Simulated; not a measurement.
# C3H9O3Yb (Yb(OMe)3): the cost of one run

The runs use an electronic-structure code, Gaussian basis; the settings change from run to run.

## (1) The geometry

The geometry comes from an earlier relaxation with PBE-D4/def2-SVP; it is a stationary point, not always the lowest conformer. Yb takes a core potential in def2 sets; no spin-orbit term is included.

16 atoms, charge 0, spin multiplicity 2.

Atoms are counted from 1 here; the program's logs count them from 0.

Bond lengths: Yb1–O2 2.033 Å, Yb1–O7 2.033 Å, Yb1–O12 2.033 Å, O2–C3 1.380 Å, C3–H4 1.120 Å, C3–H5 1.120 Å, C3–H6 1.119 Å, O7–C8 1.380 Å, C8–H9 1.119 Å, C8–H10 1.120 Å, C8–H11 1.120 Å, O12–C13 1.380 Å, C13–H14 1.120 Å, C13–H15 1.120 Å, C13–H16 1.119 Å. Angles: O2–Yb1–O7 120.0°, O2–Yb1–O12 120.0°, O7–Yb1–O12 120.0°, Yb1–O2–C3 179.9°, O2–C3–H4 112.2°, O2–C3–H5 112.2°, O2–C3–H6 112.8°, H4–C3–H5 105.8°, H4–C3–H6 106.6°, H5–C3–H6 106.6°, Yb1–O7–C8 179.9°, O7–C8–H9 112.7°, O7–C8–H10 112.6°, O7–C8–H11 112.0°, H9–C8–H10 106.9°, H9–C8–H11 106.2°, H10–C8–H11 105.9°, Yb1–O12–C13 179.8° and more.

## (2) LC-wPBE/def2-mTZVP

Set apart from the defaults: charge -1, multiplicity 1, atoms shaken by 0.15 Å, a point charge of 0.50 e beside it, high accuracy.

in.yaml

```yaml
crystal:
  periodic: [false, false, false]
  atoms:
    - {symbol: Yb, position_ang: [0.235157, -0.421495, 0.331506]}
    - {symbol: O, position_ang: [1.947980, 0.417586, 0.637438]}
    - {symbol: C, position_ang: [3.137812, 0.404353, 0.795397]}
    - {symbol: H, position_ang: [3.659553, 1.393201, 0.139921]}
    - {symbol: H, position_ang: [3.752794, -0.664606, 0.513382]}
    - {symbol: H, position_ang: [3.429357, 0.894849, 2.004222]}
    - {symbol: O, position_ang: [-1.072597, 1.480377, -1.191476]}
    - {symbol: C, position_ang: [-1.314501, 2.286446, -2.025590]}
    - {symbol: H, position_ang: [-0.951417, 2.060915, -3.255800]}
    - {symbol: H, position_ang: [-1.422959, 3.454043, -1.698096]}
    - {symbol: H, position_ang: [-2.683205, 2.165960, -1.949415]}
    - {symbol: O, position_ang: [-1.064039, -1.752174, 0.778441]}
    - {symbol: C, position_ang: [-1.838358, -2.607718, 0.917188]}
    - {symbol: H, position_ang: [-1.071884, -3.383755, 1.370427]}
    - {symbol: H, position_ang: [-2.821121, -3.351261, 0.190046]}
    - {symbol: H, position_ang: [-2.490299, -2.655205, 2.041330]}
basis:
  gaussian: {orbitals: def2-mTZVP, point_charges: [{charge: 0.50, position_ang: [7.944, 0.973, -0.417]}]}
total_charge: -1
hamiltonian: {xc: {name: LC-wPBE}}
accuracy: high
scf: {omitted_lower_state_checks: [starts]}
output: {forces: true}
```

On the command line:

```sh
$ dft run in.yaml --threads 4 --pin off --events-out ev --progress --plain --max-ram 6963MiB
```

Q: Estimate wall time and peak memory on 4 threads of Arm Neoverse V1, shared host.

About 32 s, with a peak of 1.8 GiB.
